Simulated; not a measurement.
# A Zn vacancy in perovskite KZnF3, 39 atoms, charge −2

Aim: the barrier for an atom's jump, from a relaxed start and a climbing-image band; single points by other levels frame it (PBEsol and HSE06).

All numbers are computed with an electronic-structure code (PAW, plane waves).

### Step 1. Starting point

39 atoms (8 K, 7 Zn, 24 F); a = 8.105 Å, b = 8.105 Å, c = 8.105 Å, α = 90.00°, β = 90.00°, γ = 90.00°. All atoms were shaken off their sites by about 0.02 Å along each axis. Defect site 1: (0.250, 0.250, 0.250).

Steps to follow: (2) PBEsol relaxation at the single k point (¼, ¼, ¼), on 1 × NVIDIA GB200 with 8 threads of Arm Neoverse-V2; (3) HSE06 single point at the single k point (¼, ¼, ¼), on 1 × NVIDIA GB200 with 8 threads of Arm Neoverse-V2; (4) PBEsol band at the single k point (¼, ¼, ¼), on 1 × NVIDIA GB200 with 8 threads of Arm Neoverse-V2.

### Step 2. PBEsol relaxation in the fixed cell

in.yaml

```yaml
crystal:
  lattice:
    - [8.104526, 0.000000, 0.000000]
    - [0.000000, 8.104526, 0.000000]
    - [0.000000, 0.000000, 8.104526]
  atoms:
    - { symbol: K, position: [0.005286, 0.997157, 0.998910] }
    - { symbol: K, position: [0.002821, 0.999091, 0.501071] }
    - { symbol: K, position: [0.000337, 0.504563, 0.001664] }
    - { symbol: K, position: [0.000733, 0.499214, 0.498734] }
    - { symbol: K, position: [0.497957, 0.002943, 0.004780] }
    - { symbol: K, position: [0.501149, 0.999641, 0.500324] }
    - { symbol: K, position: [0.502634, 0.499831, 0.001076] }
    - { symbol: K, position: [0.499670, 0.498075, 0.503081] }
    - { symbol: Zn, position: [0.251048, 0.254257, 0.747582] }
    - { symbol: Zn, position: [0.246776, 0.749254, 0.250610] }
    - { symbol: Zn, position: [0.248476, 0.751378, 0.747976] }
    - { symbol: Zn, position: [0.747649, 0.250802, 0.249661] }
    - { symbol: Zn, position: [0.748761, 0.251996, 0.747547] }
    - { symbol: Zn, position: [0.751264, 0.746949, 0.250799] }
    - { symbol: Zn, position: [0.747723, 0.744142, 0.747101] }
    - { symbol: F, position: [0.243874, 0.255328, 0.998888] }
    - { symbol: F, position: [0.249045, 0.252140, 0.503290] }
    - { symbol: F, position: [0.251158, 0.752344, 0.995600] }
    - { symbol: F, position: [0.253173, 0.748171, 0.499354] }
    - { symbol: F, position: [0.750209, 0.250753, 0.001467] }
    - { symbol: F, position: [0.754095, 0.249506, 0.499412] }
    - { symbol: F, position: [0.746599, 0.748757, 0.000393] }
    - { symbol: F, position: [0.753064, 0.750170, 0.501130] }
    - { symbol: F, position: [0.998422, 0.251528, 0.246808] }
    - { symbol: F, position: [0.996652, 0.252534, 0.750375] }
    - { symbol: F, position: [0.000760, 0.753340, 0.251471] }
    - { symbol: F, position: [0.999494, 0.752874, 0.754057] }
    - { symbol: F, position: [0.500147, 0.250234, 0.251594] }
    - { symbol: F, position: [0.501579, 0.248048, 0.746049] }
    - { symbol: F, position: [0.499374, 0.749640, 0.255360] }
    - { symbol: F, position: [0.500367, 0.749433, 0.754764] }
    - { symbol: F, position: [0.251457, 0.994420, 0.251409] }
    - { symbol: F, position: [0.251048, 0.994010, 0.748998] }
    - { symbol: F, position: [0.252895, 0.501035, 0.246107] }
    - { symbol: F, position: [0.244652, 0.497951, 0.748229] }
    - { symbol: F, position: [0.751131, 0.000706, 0.253093] }
    - { symbol: F, position: [0.752001, 0.998892, 0.753419] }
    - { symbol: F, position: [0.748775, 0.497600, 0.248289] }
    - { symbol: F, position: [0.747632, 0.502507, 0.749607] }
  symmetry: { detect: false }
kpoints:
  mp_grid: { grid: [1, 1, 1], shift: [0.25, 0.25, 0.25] }
hamiltonian:
  xc: pbesol
total_charge: -2
scf:
  occupations: { method: fermi_dirac, width: 0.01 }
relax:
  f_tol: 0.03
  max_steps: 80
  escape_saddle: false
  adjacent_minimum: "off"
output:
  forces: true
  eigenvalues: true
  populations: true
  charged_corrections: { epsilon: 8 }
```

Run with:

```console
$ dft run in.yaml --threads 8 --pin off --max-ram 118750MiB --runs-dir r --events-out ev --progress --plain --backend cuda --devices 0, --max-vram 170GiB
```

The log of this run was not kept. Its report gave:

```
                           item             value
                    plane waves             10395
                       k points                 1
                          bands               202
                      electrons               326
SCF iterations of the last step                 9
               free energy (eV)       -54326.8340
        E at zero smearing (eV)       -54326.8340
              Fermi energy (eV)             6.091
           largest force (eV/Å)  0.005 on atom 27
             monopole term (eV)             1.260
```

It took 4.6 s on 1 × NVIDIA GB200 with 8 threads of Arm Neoverse-V2, shared host; peak host memory 1.7 GiB.

The walk:

```csv
accepted step,energy change (eV),largest force component (eV/Å),SCF cycles
1,0.000,1.761,8
2,-1.365,0.757,8
3,-1.554,0.083,7
4,-1.575,0.077,9
5,-1.604,0.175,9
6,-1.660,0.027,7
7,-1.660,0.027,5
8,-1.662,0.033,7
9,-1.666,0.053,7
10,-1.668,0.003,9
```

Largest shifts, less the median shift:

| atom | shift (Å) | dx | dy | dz |
| --- | --- | --- | --- | --- |
| F31 | 0.366 | 0.002 | -0.193 | -0.311 |
| F39 | 0.338 | 0.248 | 0.000 | -0.229 |
| F23 | 0.329 | 0.204 | 0.258 | 0.000 |
| F37 | 0.326 | -0.260 | 0.002 | 0.196 |
| F22 | 0.321 | -0.217 | -0.236 | -0.022 |
| F27 | 0.297 | -0.016 | 0.187 | 0.230 |
| F19 | 0.275 | -0.271 | 0.023 | 0.045 |
| F36 | 0.260 | -0.015 | -0.043 | -0.256 |

The shell about the vacant site (Å):

```csv
atom,before (Å),after (Å),own shift (Å)
F16,2.036,2.161,0.139
F24,2.039,2.163,0.126
F28,2.027,2.164,0.137
F32,2.071,2.164,0.093
F34,2.035,2.164,0.137
F17,2.053,2.165,0.115
K7,3.516,3.257,0.261
K2,3.506,3.259,0.248
```

Spacing of the frontier levels at the single k point (¼, ¼, ¼): 4.87 eV (3.652 to 8.524 eV).

### Step 3. Single point with HSE06

in.yaml

```yaml
crystal:
  lattice:
    - [8.104526, 0.000000, 0.000000]
    - [0.000000, 8.104526, 0.000000]
    - [0.000000, 0.000000, 8.104526]
  atoms:
    - { symbol: K, position: [0.018830, 0.018464, 0.015673] }
    - { symbol: K, position: [0.018335, 0.016281, 0.481081] }
    - { symbol: K, position: [0.013082, 0.487327, 0.012795] }
    - { symbol: K, position: [0.015355, 0.481565, 0.482270] }
    - { symbol: K, position: [0.484674, 0.018516, 0.018264] }
    - { symbol: K, position: [0.486895, 0.012743, 0.487754] }
    - { symbol: K, position: [0.481682, 0.483757, 0.019474] }
    - { symbol: K, position: [0.481147, 0.481586, 0.484851] }
    - { symbol: Zn, position: [0.250001, 0.250041, 0.750260] }
    - { symbol: Zn, position: [0.249994, 0.750028, 0.250259] }
    - { symbol: Zn, position: [0.249998, 0.750036, 0.750256] }
    - { symbol: Zn, position: [0.750006, 0.250017, 0.250256] }
    - { symbol: Zn, position: [0.750002, 0.250052, 0.750254] }
    - { symbol: Zn, position: [0.749988, 0.750027, 0.250247] }
    - { symbol: Zn, position: [0.749995, 0.750053, 0.750252] }
    - { symbol: F, position: [0.249742, 0.250883, 0.983397] }
    - { symbol: F, position: [0.250272, 0.249192, 0.517129] }
    - { symbol: F, position: [0.279270, 0.749808, 0.994861] }
    - { symbol: F, position: [0.220729, 0.750256, 0.505658] }
    - { symbol: F, position: [0.750732, 0.277247, 0.994989] }
    - { symbol: F, position: [0.749282, 0.222789, 0.505525] }
    - { symbol: F, position: [0.720787, 0.718857, 0.998550] }
    - { symbol: F, position: [0.779181, 0.781214, 0.501943] }
    - { symbol: F, position: [0.983059, 0.250871, 0.249442] }
    - { symbol: F, position: [0.994631, 0.223999, 0.750328] }
    - { symbol: F, position: [0.994613, 0.749088, 0.222092] }
    - { symbol: F, position: [0.998417, 0.775213, 0.783284] }
    - { symbol: F, position: [0.516952, 0.249167, 0.251093] }
    - { symbol: F, position: [0.505371, 0.276068, 0.750178] }
    - { symbol: F, position: [0.505363, 0.750935, 0.278404] }
    - { symbol: F, position: [0.501573, 0.724880, 0.717200] }
    - { symbol: F, position: [0.250813, 0.983035, 0.250502] }
    - { symbol: F, position: [0.274924, 0.994780, 0.749735] }
    - { symbol: F, position: [0.249158, 0.517019, 0.250045] }
    - { symbol: F, position: [0.225058, 0.505289, 0.750793] }
    - { symbol: F, position: [0.750248, 0.994568, 0.222298] }
    - { symbol: F, position: [0.720822, 0.998405, 0.778386] }
    - { symbol: F, position: [0.749725, 0.505476, 0.278179] }
    - { symbol: F, position: [0.779181, 0.501681, 0.722121] }
  symmetry: { detect: false }
kpoints:
  mp_grid: { grid: [1, 1, 1], shift: [0.25, 0.25, 0.25] }
hamiltonian:
  xc: hse06
total_charge: -2
scf:
  occupations: { method: fermi_dirac, width: 0.01 }
output:
  forces: true
  eigenvalues: true
  populations: true
  charged_corrections: { epsilon: 8 }
  eigenstates: { kpoints: [[0.25, 0.25, 0.25]], e_range: [-6.0, 6.0], localisation: true }
```

Run with:

```console
$ dft run in.yaml --threads 8 --pin off --max-ram 118750MiB --runs-dir r --events-out ev --progress --plain --backend cuda --devices 0, --max-vram 170GiB
```

From the report of the run (the log itself wasn't saved):

| item | value |
| --- | --- |
| plane waves | 10395 |
| k points | 1 |
| bands | 202 |
| electrons | 326 |
| SCF iterations | 16 |
| outer exchange loops | 2 |
| free energy (eV) | -54962.1268 |
| E at zero smearing (eV) | -54962.1268 |
| Fermi energy (eV) | 5.727 |
| largest force (eV/Å) | 0.026 on atom 1 |
| monopole term (eV) | 1.260 |

Run time: 6 s. Hardware: 1 × NVIDIA GB200 with 8 threads of Arm Neoverse-V2, shared host; peak host memory 2.3 GiB.

At the single k point (¼, ¼, ¼) the filled levels end at 2.028 eV and the empty ones begin at 9.420 eV, a spacing of 7.39 eV.

Frontier states and how far they spread:

```
level (eV)  spin  filling  atoms sharing it  main element  its share  largest atom
     -0.57  both     2.00              12.2             F       0.66    F22 (0.12)
     -0.56  both     2.00              12.8             F       0.66    F37 (0.14)
     -0.54  both     2.00              19.3             F       0.65             –
     -0.43  both     2.00              16.1             F       0.67             –
      0.00  both     2.00              12.0             F       0.68   Zn12 (0.16)
      0.00  both     2.00              12.0             F       0.68    Zn9 (0.15)
      7.39  both     0.00              29.9             F       0.57             –
```

Forces by HSE06 reach 0.03 eV/Å at most on these atoms (on K1).

### Step 4. Nudged elastic band for the jump

in.yaml, as its differences from that of step 3:

```diff
@@ -49,3 +49,3 @@
 hamiltonian:
-  xc: hse06
+  xc: pbesol
 total_charge: -2
@@ -53,7 +53,46 @@
   occupations: { method: fermi_dirac, width: 0.01 }
-output:
-  forces: true
-  eigenvalues: true
-  populations: true
-  charged_corrections: { epsilon: 8 }
-  eigenstates: { kpoints: [[0.25, 0.25, 0.25]], e_range: [-6.0, 6.0], localisation: true }
+neb:
+  images: 5
+  f_tol: 0.06
+  max_iterations: 90
+  relax_end_points: true
+  final_atoms:
+    - { symbol: K, position: [0.018830, 0.018464, 0.015673] }
+    - { symbol: K, position: [0.018335, 0.016281, 0.481081] }
+    - { symbol: K, position: [0.013082, 0.487327, 0.012795] }
+    - { symbol: K, position: [0.015355, 0.481565, 0.482270] }
+    - { symbol: K, position: [0.484674, 0.018516, 0.018264] }
+    - { symbol: K, position: [0.486895, 0.012743, 0.487754] }
+    - { symbol: K, position: [0.481682, 0.483757, 0.019474] }
+    - { symbol: K, position: [0.481147, 0.481586, 0.484851] }
+    - { symbol: Zn, position: [0.250000, 0.250000, 1.250000] }
+    - { symbol: Zn, position: [0.249994, 0.750028, 0.250259] }
+    - { symbol: Zn, position: [0.249998, 0.750036, 0.750256] }
+    - { symbol: Zn, position: [0.750006, 0.250017, 0.250256] }
+    - { symbol: Zn, position: [0.750002, 0.250052, 0.750254] }
+    - { symbol: Zn, position: [0.749988, 0.750027, 0.250247] }
+    - { symbol: Zn, position: [0.749995, 0.750053, 0.750252] }
+    - { symbol: F, position: [0.249742, 0.250883, 0.983397] }
+    - { symbol: F, position: [0.250272, 0.249192, 0.517129] }
+    - { symbol: F, position: [0.279270, 0.749808, 0.994861] }
+    - { symbol: F, position: [0.220729, 0.750256, 0.505658] }
+    - { symbol: F, position: [0.750732, 0.277247, 0.994989] }
+    - { symbol: F, position: [0.749282, 0.222789, 0.505525] }
+    - { symbol: F, position: [0.720787, 0.718857, 0.998550] }
+    - { symbol: F, position: [0.779181, 0.781214, 0.501943] }
+    - { symbol: F, position: [0.983059, 0.250871, 0.249442] }
+    - { symbol: F, position: [0.994631, 0.223999, 0.750328] }
+    - { symbol: F, position: [0.994613, 0.749088, 0.222092] }
+    - { symbol: F, position: [0.998417, 0.775213, 0.783284] }
+    - { symbol: F, position: [0.516952, 0.249167, 0.251093] }
+    - { symbol: F, position: [0.505371, 0.276068, 0.750178] }
+    - { symbol: F, position: [0.505363, 0.750935, 0.278404] }
+    - { symbol: F, position: [0.501573, 0.724880, 0.717200] }
+    - { symbol: F, position: [0.250813, 0.983035, 0.250502] }
+    - { symbol: F, position: [0.274924, 0.994780, 0.749735] }
+    - { symbol: F, position: [0.249158, 0.517019, 0.250045] }
+    - { symbol: F, position: [0.225058, 0.505289, 0.750793] }
+    - { symbol: F, position: [0.750248, 0.994568, 0.222298] }
+    - { symbol: F, position: [0.720822, 0.998405, 0.778386] }
+    - { symbol: F, position: [0.749725, 0.505476, 0.278179] }
+    - { symbol: F, position: [0.779181, 0.501681, 0.722121] }
```

Run with:

```console
$ dft run in.yaml --threads 8 --pin off --max-ram 118750MiB --runs-dir r --events-out ev --progress --plain --backend cuda --devices 0, --max-vram 170GiB
```

Standard output:

```text
", "-6.8667", "-6.8610", "-6.8527", "-6.8454", "-6.8394", "-6.8291", "-6.8255", "-6.8189", "-6.7934", "-6.7823", "-6.7676", "-6.7493", "-2.2128", "-2.0328", "-1.9812", "-1.8327", "-1.7533", "-1.7030", "-1.5805", "-1.5409", "-1.5319", "-1.0098", "-0.8734", "-0.8651", "-0.8478", "-0.8432", "-0.8294", "-0.8160", "-0.7976", "-0.7853", "-0.7806", "-0.7718", "-0.7627", "-0.7298", "-0.7087", "-0.6932", "-0.6780", "-0.6336", "-0.6203", "-0.4124", "-0.4049", "-0.4002", "-0.3225", "-0.3021", "-0.2859", "-0.2735", "-0.2720", "-0.2660", "-0.1902", "-0.1657", "-0.1347", "-0.0006", "0.0085", "0.0339", "0.6459", "0.7555", "0.7638", "0.8131", "0.8207", "0.8735", "1.0096", "1.0569", "1.0903", "1.1876", "1.2229", "1.2852", "1.3012", "1.3504", "1.3648", "1.3887", "1.4091", "1.4349", "1.4663", "1.4929", "1.5107", "1.5210", "1.5449", "1.5659", "1.5820", "1.6067", "1.6198", "1.6559", "1.6648", "1.6803", "1.6956", "1.7230", "1.7518", "1.8045", "1.8171", "1.8274", "1.8478", "1.8624", "1.8747", "1.8911", "1.9329", "1.9399", "1.9550", "1.9687", "2.0021", "2.0499", "2.0655", "2.1251", "2.1759", "2.1891", "2.2202", "2.3200", "2.3387", "2.3721", "2.4730", "2.5024", "2.5219", "2.5428", "2.5633", "3.1678", "3.1955", "3.2181", "3.2616", "3.6631", "3.6720", "8.5444", "9.9877", "10.0057", "10.3142", "11.0995", "11.1113", "11.3688", "12.3915", "12.4235", "12.4821", "12.5632", "12.5982", "12.6865", "12.7724", "12.9209", "12.9941", "13.0184", "13.0601", "13.3223", "13.3631", "13.4168", "13.4677", "13.6069", "13.6366", "13.6977", "13.9393", "14.0233", "14.0555", "14.1978", "14.3323", "14.3821", "14.4064", "14.4456", "14.4675", "14.5229", "14.5482", "14.6508", "14.7173", "14.7361"]
End of that report.
Error: NEB band did not converge after 90 iterations: max|band force component| = 6.90e-2 eV/Å (threshold 6.0e-2), which iteration 45 met ahead of a move of the climbing image (`neb.f_tol`); raise `neb.max_iterations` in a new run, which can start from the last band evaluated (`neb.initial_path`, with `crystal.atoms` and `neb.final_atoms` set to its first and last images), add images, or start fro [...]
a run's events are kept only if it was started with --events-out <file>, and are in that file
```

It took 66 s on 1 × NVIDIA GB200 with 8 threads of Arm Neoverse-V2, shared host.

The band did not converge, so it gives no barrier.

### Step 5. Outcome

```
             level         time  top filled to lowest empty (eV)
PBEsol, relaxation  4.6 s (GPU)                             4.87
             HSE06    6 s (GPU)                             7.39
```

```
     quantity                              value
   relaxation  10 recorded steps, 1.67 eV gained
largest shift                       0.37 Å (F31)
```

**What this shows.** Relaxation gains 1.67 eV, with shifts up to 0.37 Å (F31). At the same k points, PBEsol gives a spacing 2.52 eV smaller than the 7.39 eV of HSE06. In a defect cell this spacing can involve defect levels, so it need not be the gap.
